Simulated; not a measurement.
**Ni2S3: a trial structure relaxed**

Where does Ni2S3 go from the start given, A-type sesquioxide type (P-3m1, No. 164)?

Computed with an electronic-structure code (DFT PBE, scalar-relativistic, plane waves, PAW, unless a step's input says otherwise).

## (1) Starting point

The structure is trigonal, space group P-3m1 (No. 164). Conventional cell: a = 3.913 Å, b = 3.913 Å, c = 6.089 Å, α = 90.00°, β = 90.00°, γ = 120.00°. Around Ni (site symmetry 3m) lie 7 S at 2.36 to 2.71 Å. S (site symmetry -3m) has 6 Ni at 2.71 Å as nearest neighbours. S (site symmetry 3m) has 4 Ni at 2.36 to 2.44 Å as nearest neighbours.

As a file:

```xyz
5
Lattice="3.9134 0.0000 0.0000 -1.9567 3.3891 0.0000 0.0000 0.0000 6.0886" Properties=species:S:1:pos:R:3 pbc="T T T"
Ni    0.0000    2.2594    1.4917
Ni    1.9567    1.1297    4.5969
S     0.0000    0.0000    0.0000
S     0.0000    2.2594    3.9272
S     1.9567    1.1297    2.1615
```

## (2) A first look at the start

input.yaml reads:

```yaml
crystal:
  lattice:
    - [3.9134154095, 0.0, 0.0]
    - [-1.9567077048, 3.3891171602, 0.0]
    - [0.0, 0.0, 6.0886386955]
  atoms:
    - { symbol: Ni, position: [0.3333333333, 0.6666666667, 0.245], spin: 2.0 }
    - { symbol: Ni, position: [0.6666666667, 0.3333333333, 0.755], spin: 2.0 }
    - { symbol: S, position: [0.0, 0.0, 0.0] }
    - { symbol: S, position: [0.3333333333, 0.6666666667, 0.645] }
    - { symbol: S, position: [0.6666666667, 0.3333333333, 0.355] }
basis:
  ecutwfc: 420
kpoints:
  mp_grid: { grid: [6, 6, 4] }
hamiltonian:
  xc: pbe
scf:
  occupations: { method: gaussian, width: 0.1 }
  lower_state_search: "off"
output:
  forces: true
  stress: true
  eigenvalues: true
  populations: true
magnetization:
  spin_polarized: true
```

The run is started by

```console
dft run input.yaml --threads 1 --pin off --max-ram 2560MiB --backend cpu --events-out ev --progress --plain --runs-dir out
```

What it wrote, cut to the lines that bear on the results:

```text
Warning: RAYON_NUM_THREADS=1 ignored (pool sized by the plan → 1); use --threads N
[...]
Pseudopotentials: kind: paw
Pseudopotential: Ni, paw, valence charge 18, recommended cutoff 420 eV (normal), Ni.paw
Pseudopotential: S, paw, valence charge 6, recommended cutoff 420 eV (normal), S.paw
Functional definition: PBE
[...]
Crystal: 5 atoms, lattice volume = 80.754 Å³
Basis set: ecut = 420 eV, 1569 PW (Γ), exchange–correlation on 54×54×90 points (8 copies of the dense FFT grid, shifted against one another)
Bands: 35, of which v1, the nominal top of the filled ones, is band 27 counted from 1 (26 counted from 0)
Symmetry: 12 space group operations
Space group: P-3m1 (ITA 164), of the structure as read, at distance tolerance 4.3e-5 Å
Magnetic group: BNS 164.85 (UNI 1315), of the structure as read, at distance tolerance 4.3e-5 Å
k-points: 24 of 144
[...]
WARN: the starting moments were not kept: the SCF closed with an absolute magnetisation of 6.7e-6 μB, where they sum to 4 μB in size (2 sites). That is at most 0.1 of that sum. Measured as dr2_m measures the in/out step, that magnetisation stands 4.1e-11 eV from none, at or under the [...]
E sigma→0 (E₀):  -14385.270910 eV
Entropy (-TS):   -0.019867 eV (-3.973 meV/atom)
Fermi energy:    9.738383 eV
[...]
--- Forces (eV/Å), atoms counted from 1 ---
  atom   1  Ni    -0.00000000     0.00000000     0.22205149
  atom   2  Ni     0.00000000     0.00000000    -0.22205149
  atom   3  S      0.00000000     0.00000000    -0.00000000
  atom   4  S      0.00000000    -0.00000000     0.42109635
  atom   5  S     -0.00000000     0.00000000    -0.42109635
[...]
--- Stress (GPa, compression-positive) ---
      -10.077274       0.000000       0.000000
        0.000000     -10.077274      -0.000000
        0.000000      -0.000000      -5.660137
  P = ⅓ Tr σ = -8.6049 GPa (-86.049 kbar)
--- Band table (eV; the first three rows and the last of 48) ---
[...]
--- Löwdin populations: 5 sites ---
  site symbol       q [e]    m [muB]
     0     Ni     17.3419     0.0000
     1     Ni     17.3419     0.0000
     2      S      6.4197    -0.0000
     3      S      6.2162     0.0000
     4      S      6.2162     0.0000
  spilling = 0.008596 (of n_electrons = 54.000000)
```

Wall time 18 s (1 thread of Arm Neoverse V1, shared host); peak memory 0.4 GiB.

Per atom:

```csv
atom,Löwdin electrons
Ni1,17.34
Ni2,17.34
S3,6.42
S4,6.22
S5,6.22
```

The Löwdin counts miss 0.46 of the 54 electrons, which the atomic orbitals do not span, so they are no charges.

From the probe: pressure -8.6 GPa, largest force 0.42 eV/Å, gap on this mesh none (metal). With stress or forces this large, a rough relaxation on a coarse mesh goes ahead of the careful one.

[end of part 1 of 3]
